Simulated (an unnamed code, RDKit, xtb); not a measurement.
# C5H6Cl2O: which of the isomers drawn lies lowest?, part 2 of 2

Which of a sample of isomers of C5H6Cl2O is the most stable in the gas at 298.15 K, and what are its properties? The sample is small against all isomers, and the most stable one of this formula need not be in it.

xtb, the unnamed code and PySCF; isolated molecules.

## (9) Energies at the top level

Each finalist gets a single point at CCSD(T)/def2-SVP + MP2/def2-TZVPP - MP2/def2-SVP.

c566a, CCSD(T)/def2-SVP:

input.yaml reads:

```yaml
crystal:
  periodic: [false, false, false]
  atoms:
    - {symbol: C, position_ang: [-0.037399, 0.231021, -1.081904]}
    - {symbol: C, position_ang: [0.726302, -0.920323, -0.459714]}
    - {symbol: C, position_ang: [0.579629, -1.137487, 1.025847]}
    - {symbol: C, position_ang: [1.148368, -2.120573, 1.767835]}
    - {symbol: C, position_ang: [0.988358, -2.320854, 3.242501]}
    - {symbol: Cl, position_ang: [-0.452356, 0.029010, 1.857178]}
    - {symbol: Cl, position_ang: [2.179744, -3.323109, 1.052691]}
    - {symbol: O, position_ang: [1.430358, -1.642841, -1.130552]}
    - {symbol: H, position_ang: [0.262975, 1.191159, -0.634794]}
    - {symbol: H, position_ang: [-1.119638, 0.127407, -0.908469]}
    - {symbol: H, position_ang: [0.173813, 0.234648, -2.158253]}
    - {symbol: H, position_ang: [0.573292, -3.323405, 3.434867]}
    - {symbol: H, position_ang: [1.977014, -2.285346, 3.728092]}
    - {symbol: H, position_ang: [0.335735, -1.564482, 3.690812]}
basis:
  gaussian: {orbitals: def2-SVP}
correlation: {method: ccsd_t, frozen_orbitals: {C: 1, O: 1, H: 0, Cl: 5}}
```

Run with:

```
$ dft run input.yaml --threads 4 --pin off --max-ram 7830MiB --events-out events.jsonl --progress --plain --runs-dir runs
```

Output (excerpt; [...] marks lines left out):

```text
Warning: RAYON_NUM_THREADS=4 ignored (pool sized by the plan → 4); use --threads N
Functional definition: HF
  name "HF"
[...]
1497 factors; integrals over basis functions are off by at most 1.4e-3 eV
[...]
mean field -32277.27065985 eV, -1186.1678184295 hartree, gradient 3.8e-6 eV, S^2 0.000000; 0 other end points of the search recorded, 0 dependent functions left out; unrestricted orbitals would lower it
16 core orbitals not correlated: weight in the atoms' cores, before any rotation towards them, 1.000 or more for the frozen orbitals, at most 0.000 for the correlated occupied ones
reference -32277.27065985 eV, -1186.1678184295 hartree; 23, 23 occupied and 111, 111 virtual orbitals, 1497 factors
second order -30.70568366 eV of doubles, -0.00000000 eV of singles
cycle   1  -31.36697873 eV  change   -6.6e-1 eV  update   1.4e-1
[...]
cycle  10  -32.41551819 eV  change   -7.8e-6 eV  update   2.6e-5
perturbative correction -1.14085807 eV, -0.0419257606 hartree
Total energy: -32310.82703610 eV, -1187.4009925117 hartree
```

It took 50 s on 4 threads of Arm Neoverse V1, shared host; peak memory 1.4 GiB.

## (10) c566a at MP2/def2-TZVPP

Changes to input.yaml since step 9:

```diff
@@ -18,3 +18,3 @@
 basis:
-  gaussian: {orbitals: def2-SVP}
-correlation: {method: ccsd_t, frozen_orbitals: {C: 1, O: 1, H: 0, Cl: 5}}
+  gaussian: {orbitals: def2-TZVPP}
+correlation: {method: mp2, frozen_orbitals: {C: 1, O: 1, H: 0, Cl: 5}}
```

Run with:

```
$ dft run input.yaml --threads 4 --pin off --max-ram 7830MiB --events-out events.jsonl --progress --plain --runs-dir runs
```

Output:

```text
Warning: RAYON_NUM_THREADS=4 ignored (pool sized by the plan → 4); use --threads N
[... 2 set-up lines as earlier in the session ...]
  exchange = exact_x
  correlation = 0
2138 factors; integrals over basis functions are off by at most 1.1e-3 eV
mean field evaluation 1: about -32288.1861 eV, gradient 4.6e1 eV
mean field evaluation 2: about -32288.6608 eV, gradient 4.6e1 eV
mean field evaluation 4: about -32293.9575 eV, gradient 7.1e0 eV
mean field evaluation 8: about -32294.1416 eV, gradient 7.2e-1 eV
mean field evaluation 16: about -32294.1455 eV, gradient 2.0e-6 eV
mean field -32294.14549388 eV, -1186.7879571420 hartree, gradient 1.9e-6 eV, S^2 0.000000; 0 other end points of the search recorded, 0 dependent functions left out; unrestricted orbitals would lower it
16 core orbitals not correlated: weight in the atoms' cores, before any rotation towards them, 1.000 or more for the frozen orbitals, at most 0.000 for the correlated occupied ones
reference -32294.14549388 eV, -1186.7879571420 hartree; 23, 23 occupied and 315, 315 virtual orbitals, 2138 factors
second order -38.91845813 eV of doubles, -0.00000000 eV of singles
Total energy: -32333.06395201 eV, -1188.2181840983 hartree
```

It took 16 s on 4 threads of Arm Neoverse V1, shared host; peak memory 1.3 GiB.

## (11) c319a at CCSD(T)/def2-SVP

input.yaml reads:

```yaml
crystal:
  periodic: [false, false, false]
  atoms:
    - {symbol: C, position_ang: [-0.686625, -0.286198, 1.487749]}
    - {symbol: C, position_ang: [-1.234789, 0.375443, 0.256601]}
    - {symbol: C, position_ang: [-1.484649, -0.499793, -0.919797]}
    - {symbol: C, position_ang: [-1.474883, 1.706505, 0.174001]}
    - {symbol: C, position_ang: [-2.025523, 2.461877, -0.992971]}
    - {symbol: Cl, position_ang: [-1.082055, 2.734145, 1.530007]}
    - {symbol: Cl, position_ang: [-0.705716, 3.272180, -1.935282]}
    - {symbol: O, position_ang: [-1.312918, -1.697983, -0.903863]}
    - {symbol: H, position_ang: [-1.285618, -0.030828, 2.374850]}
    - {symbol: H, position_ang: [0.342532, 0.054558, 1.686472]}
    - {symbol: H, position_ang: [-0.679468, -1.374079, 1.346989]}
    - {symbol: H, position_ang: [-1.826544, 0.004179, -1.853351]}
    - {symbol: H, position_ang: [-2.700922, 3.253953, -0.647919]}
    - {symbol: H, position_ang: [-2.563780, 1.810141, -1.687855]}
basis:
  gaussian: {orbitals: def2-SVP}
correlation: {method: ccsd_t, frozen_orbitals: {C: 1, O: 1, H: 0, Cl: 5}}
```

Run with:

```
$ dft run input.yaml --threads 4 --pin off --max-ram 7830MiB --events-out events.jsonl --progress --plain --runs-dir runs
```

Output (excerpt; [...] marks lines left out):

```text
Warning: RAYON_NUM_THREADS=4 ignored (pool sized by the plan → 4); use --threads N
[... 2 set-up lines as earlier in the session ...]
[...]
1493 factors; integrals over basis functions are off by at most 1.3e-3 eV
[...]
mean field -32277.24663002 eV, -1186.1669353497 hartree, gradient 4.8e-6 eV, S^2 0.000000; 0 other end points of the search recorded, 0 dependent functions left out; unrestricted orbitals would lower it
16 core orbitals not correlated: weight in the atoms' cores, before any rotation towards them, 1.000 or more for the frozen orbitals, at most 0.000 for the correlated occupied ones
reference -32277.24663002 eV, -1186.1669353497 hartree; 23, 23 occupied and 111, 111 virtual orbitals, 1493 factors
second order -30.62887646 eV of doubles, -0.00000000 eV of singles
cycle   1  -31.32045483 eV  change   -6.9e-1 eV  update   1.4e-1
[...]
cycle   9  -32.36197977 eV  change   -4.0e-5 eV  update   5.2e-5
perturbative correction -1.12781402 eV, -0.0414464008 hartree
Total energy: -32310.73642381 eV, -1187.3976625714 hartree
```

Run time: 48 s. Hardware: 4 threads of Arm Neoverse V1, shared host; peak memory 1.3 GiB.

For c566a, c319a, c569a the log finds that unrestricted Hartree-Fock orbitals lie lower, a sign to watch the closed-shell reference there.

## (12) Putting it together

Energies in kcal/mol from c566a; G adds the thermal terms to the CCSD(T)/def2-SVP + MP2/def2-TZVPP - MP2/def2-SVP energy. The columns left of the relaxed level are at the tight-binding geometries.

| label | SMILES | spin | GFN2-xTB | HF/STO-3G | r2SCAN-D4/def2-SVP | B3LYP-D3(BJ)/def2-SVP | HF/def2-SVP | MP2/def2-SVP | CCSD(T)/def2-SVP + MP2/def2-TZVPP - MP2/def2-SVP | G | share at equilibrium | T1 |
| --- | --- | --- | --- | --- | --- | --- | --- | --- | --- | --- | --- | --- |
| c566a | CC(=O)/C(Cl)=C(/C)Cl | singlet | 0.0 | 0.0 | 0.0 | 0.0 | 0.0 | 0.0 | 0.0 | 0.0 | 67.0 % | 0.013 |
| c319a | C/C(C=O)=C(\Cl)CCl | singlet | 11.5 | 2.2 | 3.8 | 2.4 | 0.6 | 2.3 | 0.4 | 0.4 | 32.8 % | 0.012 |
| c569a | CCC(C=O)=C(Cl)Cl | singlet | 8.5 | 5.1 | 3.9 | 3.7 | 4.4 | 2.2 | 2.9 | 3.6 | 0.1 % | 0.013 |
| c155a | O=C1CC[C@@H]1C(Cl)Cl | singlet | 0.5 | -19.9 | 4.3 | 5.3 | 2.1 | 3.3 | 2.9 | 5.1 | < 0.1 % | 0.012 |
| c531a | ClC(Cl)[C@@H]1CC=CO1 | singlet | -2.0 | -24.8 | 6.2 | 7.4 | 4.1 | 7.5 | 3.1 | 6.1 | < 0.1 % | 0.011 |

Lowest found: c566a, `CC(=O)/C(Cl)=C(/C)Cl`, a singlet. Bond lengths: C1–C2 1.515 Å, C2–C3 1.508 Å, C3–C4 1.357 Å, C4–C5 1.497 Å, C3–Cl6 1.765 Å, C4–Cl7 1.738 Å, C2–O8 1.212 Å, C1–H9 1.101 Å, C1–H10 1.101 Å, C1–H11 1.097 Å, C5–H12 1.102 Å, C5–H13 1.102 Å, C5–H14 1.095 Å. Some angles: C1–C2–C3 117.7°, C1–C2–O8 121.2°, C3–C2–O8 121.1°, C2–C3–C4 127.0°, C2–C3–Cl6 115.2°, C4–C3–Cl6 117.8°, C3–C4–C5 126.2°, C3–C4–Cl7 121.7°, C5–C4–Cl7 112.1°, C2–C1–H9 111.0°.

```xyz
14

C    -0.0374    0.2310   -1.0819
C     0.7263   -0.9203   -0.4597
C     0.5796   -1.1375    1.0258
C     1.1484   -2.1206    1.7678
C     0.9884   -2.3209    3.2425
Cl   -0.4524    0.0290    1.8572
Cl    2.1797   -3.3231    1.0527
O     1.4304   -1.6428   -1.1306
H     0.2630    1.1912   -0.6348
H    -1.1196    0.1274   -0.9085
H     0.1738    0.2346   -2.1583
H     0.5733   -3.3234    3.4349
H     1.9770   -2.2853    3.7281
H     0.3357   -1.5645    3.6908
```

## (13) What came out

This closing draws on all 2 parts.

| quantity | value |
| --- | --- |
| lowest structure found | CC(=O)/C(Cl)=C(/C)Cl, singlet |
| next finalist | C/C(C=O)=C(\Cl)CCl, singlet, 0.4 kcal/mol higher in G |
| share at equilibrium, among the finalists | 67.0 % |
| funnel | 43 starts, 43 minima at GFN2-xTB, 18 screening runs, 6 relaxed, 5 ranked |

**Reading.** `CC(=O)/C(Cl)=C(/C)Cl` comes out lowest. Its margin of 0.4 kcal/mol is inside the likely error of CCSD(T)/def2-SVP + MP2/def2-TZVPP - MP2/def2-SVP with harmonic terms (about 1.5 kcal/mol), so the order of the first two is not settled. r2SCAN-D4/def2-SVP, B3LYP-D3(BJ)/def2-SVP, HF/def2-SVP and MP2/def2-SVP already put its bonding pattern lowest among the structures in one piece; GFN2-xTB and HF/STO-3G favour the singlet ClC(Cl)[C@@H]1CC=CO1. 23 minima inside the window were never screened. The search is not exhaustive (a finite list of starts, one conformer a finalist), so a lower isomer can't be ruled out. Only 14 drawn patterns were tried, so whole families of isomers are missing, and the result ranks this sample alone.
